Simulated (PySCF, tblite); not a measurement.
# C3H6FO4S−, an ion with solvent molecules: infrared bands, interaction energy, NMR shifts and core binding energies, part 2 of 4

tblite 0.8.0 and PySCF 2.14.0. Atoms count from 0, parts from 1. Earlier steps stand in the parts before.

## Step 5: Shielding tensors: PBE0/pcSseg-1

The job: settings as JSON, then the geometry in Å.

```
{"job": {"kind": "nmr", "xc": "PBE0", "basis": "pcSseg-1"}, "charge": -1, "multiplicity": 1, "parts": [{"atoms": "0-4", "charge": -1, "multiplicity": 1}, {"atoms": "5-14", "charge": 0, "multiplicity": 1}]}
O      1.761714     0.283581     0.303778
S      0.342537     0.033462     0.262007
O     -0.278491    -0.251898     1.534883
O     -0.140271    -0.739190    -0.853563
F     -0.274449     1.570064    -0.081524
C      1.394321    -2.227546     3.169772
C      1.542637    -3.287059     2.116490
C      1.599939    -2.748942     0.721849
O      1.600294    -4.471703     2.377685
H      0.680298    -1.478530     2.824323
H      2.350931    -1.724050     3.299051
H      1.087456    -2.661729     4.118823
H      0.598201    -2.432363     0.426991
H      1.955642    -3.502647     0.021878
H      2.204195    -1.846835     0.666957
```

Level: GIAO PBE0/pcSseg-1 NMR shielding, non-relativistic, gas phase.

The program printed:

```text
coarse grid: 14032 points
cycle   1  E = -915.6525079798  dE =  1.937e+00  |g| = 1.514e+00  |ddm| = 3.730e+00
cycle   2  E = -914.9669856373  dE =  6.855e-01  |g| = 2.488e+00  |ddm| = 2.913e+00
cycle   3  E = -916.0301668713  dE = -1.063e+00  |g| = 3.305e-01  |ddm| = 2.133e+00
cycle   4  E = -916.0498869463  dE = -1.972e-02  |g| = 1.006e-01  |ddm| = 2.873e-01
cycle   5  E = -916.0513771260  dE = -1.490e-03  |g| = 3.651e-02  |ddm| = 9.556e-02
cycle   6  E = -916.0516138822  dE = -2.368e-04  |g| = 9.192e-03  |ddm| = 2.932e-02
cycle   7  E = -916.0516268298  dE = -1.295e-05  |g| = 3.036e-03  |ddm| = 7.230e-03
cycle   8  E = -916.0516282680  dE = -1.438e-06  |g| = 6.647e-04  |ddm| = 2.256e-03
final grid: 134040 points
cycle   9  E = -916.1536461090  dE = -3.410e-05  |g| = 1.397e-02  |ddm| = 2.762e-02
cycle  10  E = -916.1535694727  dE =  7.664e-05  |g| = 2.463e-02  |ddm| = 2.559e-02
cycle  11  E = -916.1536812452  dE = -1.118e-04  |g| = 2.874e-03  |ddm| = 1.823e-02
cycle  12  E = -916.1536827320  dE = -1.487e-06  |g| = 4.737e-04  |ddm| = 2.318e-03
cycle  13  E = -916.1536827625  dE = -3.058e-08  |g| = 2.001e-04  |ddm| = 4.129e-04
cycle  14  E = -916.1536827693  dE = -6.751e-09  |g| = 4.138e-05  |ddm| = 1.512e-04
cycle  15  E = -916.1536827696  dE = -3.042e-10  |g| = 1.288e-05  |ddm| = 3.575e-05
converged SCF energy = -916.1536827696

GIAO shielding tensors (ppm)
atom      isotropic    diamagn.    paramagn.     s11        s22        s33       span
  0 O       95.292     401.638    -306.346     12.655    106.865    166.356    153.701
  1 S      153.110    1053.369    -900.259     66.630    185.822    206.880    140.250
  2 O       96.559     401.481    -304.922     21.725    105.048    162.904    141.179
  3 O       94.844     402.656    -307.812     17.269    105.650    161.612    144.343
  4 F      110.950     480.408    -369.459    -30.041    -24.090    386.980    417.021
  5 C      154.378     249.470     -95.092    135.639    137.632    189.862     54.223
  6 C      -32.583     250.365    -282.948   -112.275    -90.236    104.761    217.036
  7 C      150.494     253.119    -102.624    128.163    136.635    186.685     58.522
  8 O     -313.704     389.812    -703.515   -858.718   -398.230    315.837   1174.555
  9 H       26.312      30.473      -4.161     19.498     24.081     35.357     15.859
 10 H       30.025      28.443       1.582     27.137     29.690     33.248      6.111
 11 H       30.696      27.256       3.440     27.516     28.898     35.674      8.158
 12 H       27.663      32.966      -5.303     22.346     26.355     34.287     11.941
 13 H       30.434      30.752      -0.318     26.833     29.475     34.994      8.160
 14 H       27.539      32.748      -5.209     23.867     26.140     32.611      8.744

== part 1 alone, relaxed ==
coarse grid: 5968 points
cycle   1  E = -722.8805483245  dE =  1.415e+00  |g| = 1.315e+00  |ddm| = 2.624e+00
cycle   2  E = -722.4925385305  dE =  3.880e-01  |g| = 2.012e+00  |ddm| = 1.995e+00
cycle   3  E = -723.1636831994  dE = -6.711e-01  |g| = 1.487e-01  |ddm| = 1.310e+00
cycle   4  E = -723.1667003826  dE = -3.017e-03  |g| = 6.748e-02  |ddm| = 1.290e-01
cycle   5  E = -723.1672880810  dE = -5.877e-04  |g| = 1.982e-02  |ddm| = 4.130e-02
cycle   6  E = -723.1673568751  dE = -6.879e-05  |g| = 1.689e-03  |ddm| = 1.425e-02
cycle   7  E = -723.1673573686  dE = -4.935e-07  |g| = 1.224e-04  |ddm| = 1.116e-03
final grid: 56976 points
cycle   8  E = -723.2348182625  dE = -1.466e-05  |g| = 7.607e-03  |ddm| = 1.258e-02
cycle   9  E = -723.2348101101  dE =  8.152e-06  |g| = 1.028e-02  |ddm| = 9.364e-03
cycle  10  E = -723.2348267759  dE = -1.667e-05  |g| = 1.684e-03  |ddm| = 6.221e-03
cycle  11  E = -723.2348272217  dE = -4.457e-07  |g| = 1.627e-04  |ddm| = 1.113e-03
cycle  12  E = -723.2348272242  dE = -2.556e-09  |g| = 9.089e-05  |ddm| = 1.392e-04
cycle  13  E = -723.2348272255  dE = -1.300e-09  |g| = 1.168e-05  |ddm| = 5.616e-05
cycle  14  E = -723.2348272255  dE = -1.728e-11  |g| = 7.786e-06  |ddm| = 1.185e-05
converged SCF energy = -723.2348272255

GIAO shielding tensors (ppm)
atom      isotropic    diamagn.    paramagn.     s11        s22        s33       span
  0 O      104.121     400.931    -296.810     24.195    107.143    181.024    156.829
  1 S      149.920    1050.568    -900.648     60.333    194.687    194.740    134.407
  2 O      104.107     400.932    -296.825     24.200    107.113    181.008    156.808
  3 O      104.116     400.932    -296.815     24.206    107.134    181.008    156.802
  4 F      118.507     479.890    -361.383    -19.971    -19.949    395.441    415.412

== part 2 alone, relaxed ==
coarse grid: 8064 points
cycle   1  E = -192.7490021452  dE =  4.251e-01  |g| = 7.773e-01  |ddm| = 2.610e+00
cycle   2  E = -192.4068810015  dE =  3.421e-01  |g| = 1.545e+00  |ddm| = 2.375e+00
cycle   3  E = -192.8662847006  dE = -4.594e-01  |g| = 1.573e-01  |ddm| = 1.846e+00
cycle   4  E = -192.8718896234  dE = -5.605e-03  |g| = 4.506e-02  |ddm| = 1.374e-01
cycle   5  E = -192.8723495615  dE = -4.599e-04  |g| = 5.788e-03  |ddm| = 3.440e-02
cycle   6  E = -192.8723552754  dE = -5.714e-06  |g| = 2.177e-03  |ddm| = 4.131e-03
final grid: 77064 points
cycle   7  E = -192.9069416429  dE = -1.373e-06  |g| = 1.328e-02  |ddm| = 1.795e-02
cycle   8  E = -192.9068492043  dE =  9.244e-05  |g| = 2.592e-02  |ddm| = 2.776e-02
cycle   9  E = -192.9069748243  dE = -1.256e-04  |g| = 1.803e-03  |ddm| = 1.957e-02
cycle  10  E = -192.9069755114  dE = -6.871e-07  |g| = 1.249e-04  |ddm| = 1.162e-03
cycle  11  E = -192.9069755150  dE = -3.691e-09  |g| = 3.163e-05  |ddm| = 1.983e-04
cycle  12  E = -192.9069755153  dE = -2.498e-10  |g| = 9.185e-06  |ddm| = 4.876e-05
converged SCF energy = -192.9069755153

GIAO shielding tensors (ppm)
atom      isotropic    diamagn.    paramagn.     s11        s22        s33       span
  0 C      154.852     252.945     -98.093    135.053    137.510    191.993     56.940
  1 C      -21.171     247.953    -269.124   -108.139    -58.669    103.294    211.434
  2 C      154.800     252.948     -98.148    134.861    137.509    192.029     57.168
  3 O     -357.130     399.554    -756.684   -954.040   -434.812    317.464   1271.503
  4 H       29.589      30.220      -0.632     26.917     28.786     33.063      6.145
  5 H       29.480      30.889      -1.409     26.495     29.823     32.122      5.626
  6 H       29.826      29.849      -0.023     26.742     27.964     34.771      8.029
  7 H       29.479      30.879      -1.399     26.508     29.802     32.129      5.621
  8 H       29.826      29.845      -0.019     26.741     27.954     34.783      8.043
  9 H       29.596      30.245      -0.649     26.914     28.830     33.044      6.129
```

Wall time 63 s (1 thread of Arm Neoverse N1, shared host); peak memory 0.92 GiB.

The references, computed at this level on geometries of the same kind, shield at (ppm): ¹H TMS 31.72, ¹³C TMS 186.9, ¹⁹F CFCl3 170.9, ¹⁷O H2O 336.1, ³³S CS2 504. Their shielding less the atom's gives the shift. The references are single molecules in the gas phase, so shifts against H2O, NH3, PH3, H3PO4 or CFCl3 are not on the usual liquid scales and can be off by tens of ppm.

```csv
atoms,environment,σ (ppm),δ (ppm)
C6,"carbon bonded to 2 C, O",-32.6,219.5
C7,"carbon bonded to C, 3 H",150.5,36.4
C5,"carbon bonded to C, 3 H",154.4,32.5
H9,hydrogen on a carbon bonded to C,26.31,5.41
H14,hydrogen on a carbon bonded to C,27.54,4.18
H12,hydrogen on a carbon bonded to C,27.66,4.05
H10,hydrogen on a carbon bonded to C,30.03,1.69
H13,hydrogen on a carbon bonded to C,30.43,1.28
H11,hydrogen on a carbon bonded to C,30.70,1.02
O8,oxygen bonded to C,-313.7,649.8
O3,oxygen bonded to S,94.8,241.2
O0,oxygen bonded to S,95.3,240.8
O2,oxygen bonded to S,96.6,239.5
S1,"sulfur bonded to F, 3 O",153,351
F4,fluorine bonded to S,110.9,60.0
```

The run also stored atomic charges by several schemes (e):

```csv
atoms,Mulliken,IAO,Hirshfeld,ESP fit
O0,-0.59,-0.91,-0.36,-0.60
S1,1.34,2.34,0.52,1.22
O2,-0.61,-0.91,-0.34,-0.62
O3,-0.59,-0.91,-0.36,-0.59
F4,-0.45,-0.55,-0.24,-0.34
C5,-0.29,-0.49,-0.14,-0.66
C6,0.10,0.41,0.17,0.82
C7,-0.33,-0.49,-0.15,-0.67
O8,-0.41,-0.47,-0.29,-0.60
```

Mayer bond orders: O0–S1 1.69, S1–O2 1.65, S1–O3 1.70, S1–F4 0.74, C5–C6 1.01, C6–C7 1.02, C6–O8 1.99.

What binding changes (parts relaxed alone, same level, their own basis):

```csv
atom,σ alone (ppm),σ in the cluster,shift on binding (ppm)
O8,-357.13,-313.70,-43.43
C6,-21.17,-32.58,+11.41
O3,104.12,94.84,+9.27
O0,104.12,95.29,+8.83
F4,118.51,110.95,+7.56
H9,29.59,26.31,+3.28
H14,29.60,27.54,+2.06
H12,29.48,27.66,+1.82
H11,29.83,30.70,-0.87
```

## Step 6: Core holes by ΔSCF: SCAN, X2C

Same as in step 5 but for these lines:

```diff
@@ -1,2 +1,2 @@
-{"job": {"kind": "nmr", "xc": "PBE0", "basis": "pcSseg-1"}, "charge": -1, "multiplicity": 1, "parts": [{"atoms": "0-4", "charge": -1, "multiplicity": 1}, {"atoms": "5-14", "charge": 0, "multiplicity": 1}]}
+{"job": {"kind": "xps", "holes": 3}, "charge": -1, "multiplicity": 1, "parts": [{"atoms": "0-4", "charge": -1, "multiplicity": 1}, {"atoms": "5-14", "charge": 0, "multiplicity": 1}]}
 O      1.761714     0.283581     0.303778
```

Level: delta-SCF UKS SCAN, pcX-2 on the ionised atom, pcseg-1 elsewhere, spin-free X2C.

The program printed:

```text
ground state, core basis on atom 2 (O), 191 functions
  cycle   1  E = -917.55794788  |g| = 1.51e+00
  cycle   2  E = -916.42555073  |g| = 2.86e+00
  cycle   3  E = -917.92696612  |g| = 4.72e-01
  cycle   4  E = -917.96904822  |g| = 1.56e-01
  cycle   5  E = -917.97266332  |g| = 7.06e-02
  cycle   6  E = -917.97359289  |g| = 2.21e-02
  cycle   7  E = -917.97365645  |g| = 1.14e-02
  cycle   8  E = -917.97367942  |g| = 2.37e-03
  cycle   9  E = -917.97368072  |g| = 8.20e-04
  cycle  10  E = -917.97367904  |g| = 4.20e-04
  E(ground) = -918.01028500 Eh
hole in O 1s of atom 2
  cycle   1  E = -897.54128994  |g| = 2.23e+00
  cycle   2  E = -894.84390146  |g| = 2.80e+00
  cycle   3  E = -895.35662787  |g| = 1.91e+00
  cycle   4  E = -898.10440071  |g| = 8.34e-01
  cycle   5  E = -898.29274549  |g| = 4.55e-01
  cycle   6  E = -898.35437282  |g| = 1.85e-01
  cycle   7  E = -898.36396190  |g| = 9.15e-02
  cycle   8  E = -898.36721499  |g| = 1.19e-02
  cycle   9  E = -898.36724741  |g| = 8.06e-03
  cycle  10  E = -898.36727308  |g| = 4.05e-03
  cycle  11  E = -898.36727886  |g| = 1.43e-03
  cycle  12  E = -898.36727841  |g| = 8.70e-04
  cycle  13  E = -898.36728072  |g| = 3.35e-04
  E(ion) = -898.40720945 Eh   <S^2> = 0.7640   hole on atom = 1.000   binding energy = 533.427 eV
ground state, core basis on atom 5 (C), 191 functions
  cycle   1  E = -917.93863058  |g| = 8.52e-02
  cycle   2  E = -917.93566175  |g| = 1.40e-01
  cycle   3  E = -917.93924304  |g| = 2.97e-02
  cycle   4  E = -917.93937563  |g| = 1.50e-02
  cycle   5  E = -917.93941654  |g| = 2.58e-03
  cycle   6  E = -917.93941629  |g| = 6.86e-04
  cycle   7  E = -917.93941715  |g| = 2.12e-04
  E(ground) = -917.97998465 Eh
hole in C 1s of atom 5
  cycle   1  E = -906.83287061  |g| = 1.51e+00
  cycle   2  E = -902.75258475  |g| = 2.86e+00
  cycle   3  E = -907.09514070  |g| = 8.14e-01
  cycle   4  E = -907.24870576  |g| = 6.00e-01
  cycle   5  E = -907.36397270  |g| = 2.58e-01
  cycle   6  E = -907.38851349  |g| = 7.33e-02
  cycle   7  E = -907.38994087  |g| = 4.33e-02
  cycle   8  E = -907.39061507  |g| = 1.26e-02
  cycle   9  E = -907.39066480  |g| = 6.76e-03
  cycle  10  E = -907.39068311  |g| = 2.28e-03
  cycle  11  E = -907.39068679  |g| = 1.35e-03
  cycle  12  E = -907.39068428  |g| = 7.09e-04
  cycle  13  E = -907.39068654  |g| = 2.38e-04
  E(ion) = -907.42985263 Eh   <S^2> = 0.7661   hole on atom = 1.000   binding energy = 287.084 eV
ground state, core basis on atom 7 (C), 191 functions
  cycle   1  E = -917.93920216  |g| = 5.73e-02
  cycle   2  E = -917.93916990  |g| = 2.09e-02
  cycle   3  E = -917.93916921  |g| = 2.06e-02
  cycle   4  E = -917.93927067  |g| = 4.40e-03
  cycle   5  E = -917.93927245  |g| = 6.51e-04
  cycle   6  E = -917.93927448  |g| = 9.39e-05
  E(ground) = -917.98013709 Eh
hole in C 1s of atom 7
  cycle   1  E = -906.84011532  |g| = 1.51e+00
  cycle   2  E = -905.90339639  |g| = 2.00e+00
  cycle   3  E = -907.22663601  |g| = 6.52e-01
  cycle   4  E = -907.27312090  |g| = 5.61e-01
  cycle   5  E = -907.39657702  |g| = 8.62e-02
  cycle   6  E = -907.39883643  |g| = 4.14e-02
  cycle   7  E = -907.39939039  |g| = 1.50e-02
  cycle   8  E = -907.39946418  |g| = 6.99e-03
  cycle   9  E = -907.39947982  |g| = 3.82e-03
  cycle  10  E = -907.39948467  |g| = 8.25e-04
  cycle  11  E = -907.39948627  |g| = 4.71e-04
  E(ion) = -907.43908150 Eh   <S^2> = 0.7659   hole on atom = 1.000   binding energy = 286.837 eV

== part 1 alone, relaxed ==
ground state, core basis on atom 2 (O), 105 functions
  cycle   1  E = -724.54214848  |g| = 1.33e+00
  cycle   2  E = -723.78309876  |g| = 2.43e+00
  cycle   3  E = -724.83046798  |g| = 3.06e-01
  cycle   4  E = -724.84417204  |g| = 1.42e-01
  cycle   5  E = -724.84718048  |g| = 4.30e-02
  cycle   6  E = -724.84748373  |g| = 1.66e-02
  cycle   7  E = -724.84751686  |g| = 9.85e-03
  cycle   8  E = -724.84753227  |g| = 5.75e-04
  cycle   9  E = -724.84753327  |g| = 1.13e-04
  E(ground) = -724.87178509 Eh
hole in O 1s of atom 2
  cycle   1  E = -704.44462898  |g| = 2.23e+00
  cycle   2  E = -703.59090475  |g| = 2.44e+00
  cycle   3  E = -705.00337533  |g| = 8.34e-01
  cycle   4  E = -705.14515610  |g| = 5.63e-01
  cycle   5  E = -705.25434297  |g| = 1.56e-01
  cycle   6  E = -705.26090373  |g| = 7.76e-02
  cycle   7  E = -705.26286742  |g| = 1.41e-02
  cycle   8  E = -705.26295015  |g| = 2.79e-03
  cycle   9  E = -705.26295369  |g| = 2.27e-03
  cycle  10  E = -705.26295372  |g| = 1.46e-03
  cycle  11  E = -705.26295408  |g| = 2.18e-04
  E(ion) = -705.29088639 Eh   <S^2> = 0.7644   hole on atom = 1.000   binding energy = 532.823 eV

== part 2 alone, relaxed ==
ground state, core basis on atom 0 (C), 117 functions
  cycle   1  E = -193.01488467  |g| = 7.54e-01
  cycle   2  E = -192.55759130  |g| = 1.64e+00
  cycle   3  E = -193.11762662  |g| = 2.86e-01
  cycle   4  E = -193.13650549  |g| = 4.54e-02
  cycle   5  E = -193.13699964  |g| = 8.29e-03
  cycle   6  E = -193.13700867  |g| = 4.94e-03
  cycle   7  E = -193.13701433  |g| = 6.29e-04
  cycle   8  E = -193.13701426  |g| = 1.52e-04
  E(ground) = -193.14587123 Eh
hole in C 1s of atom 0
  cycle   1  E = -181.88992413  |g| = 1.50e+00
  cycle   2  E = -181.13833976  |g| = 1.89e+00
  cycle   3  E = -182.26113208  |g| = 6.68e-01
  cycle   4  E = -182.32892398  |g| = 5.31e-01
  cycle   5  E = -182.44027746  |g| = 5.97e-02
  cycle   6  E = -182.44141058  |g| = 2.56e-02
  cycle   7  E = -182.44173838  |g| = 5.30e-03
  cycle   8  E = -182.44175506  |g| = 1.85e-03
  cycle   9  E = -182.44175701  |g| = 9.25e-04
  cycle  10  E = -182.44175754  |g| = 3.57e-04
  E(ion) = -182.44928396 Eh   <S^2> = 0.7667   hole on atom = 1.000   binding energy = 291.069 eV
ground state, core basis on atom 2 (C), 117 functions
  cycle   1  E = -193.13703852  |g| = 5.73e-02
  cycle   2  E = -193.13700456  |g| = 2.06e-02
  cycle   3  E = -193.13701637  |g| = 1.96e-02
  cycle   4  E = -193.13711075  |g| = 1.97e-03
  cycle   5  E = -193.13711135  |g| = 9.96e-04
  cycle   6  E = -193.13711116  |g| = 3.81e-05
  E(ground) = -193.14586351 Eh
hole in C 1s of atom 2
  cycle   1  E = -181.88931792  |g| = 1.50e+00
  cycle   2  E = -181.13602094  |g| = 1.90e+00
  cycle   3  E = -182.26089143  |g| = 6.68e-01
  cycle   4  E = -182.32859077  |g| = 5.32e-01
  cycle   5  E = -182.44020359  |g| = 5.98e-02
  cycle   6  E = -182.44133899  |g| = 2.54e-02
  cycle   7  E = -182.44166443  |g| = 5.18e-03
  cycle   8  E = -182.44167997  |g| = 1.82e-03
  cycle   9  E = -182.44168191  |g| = 8.94e-04
  cycle  10  E = -182.44168216  |g| = 3.51e-04
  E(ion) = -182.44928092 Eh   <S^2> = 0.7667   hole on atom = 1.000   binding energy = 291.069 eV
```

It took 98 s on 1 thread of Arm Neoverse N1, shared host; peak memory 0.51 GiB.

Binding energies by hole, beside the orbital energy of the ground state; the difference holds orbital relaxation and, for a density functional, its self-interaction error:

```csv
hole,stands for,environment,ΔSCF (eV),−ε (eV),⟨S²⟩
O1s on O2,O2,oxygen bonded to S,533.43,512.0,0.764
C1s on C5,C5,"carbon bonded to C, 3 H",287.08,269.9,0.766
C1s on C7,C7,"carbon bonded to C, 3 H",286.84,269.7,0.766
```

Against the parts alone, each relaxed by itself:

```csv
hole,alone (eV),in the cluster,change (eV)
O1s on O2,532.82,533.43,+0.60
C1s on C5,291.07,287.08,-3.99
C1s on C7,291.07,286.84,-4.23
```

(Continued in part 3 of 4.)
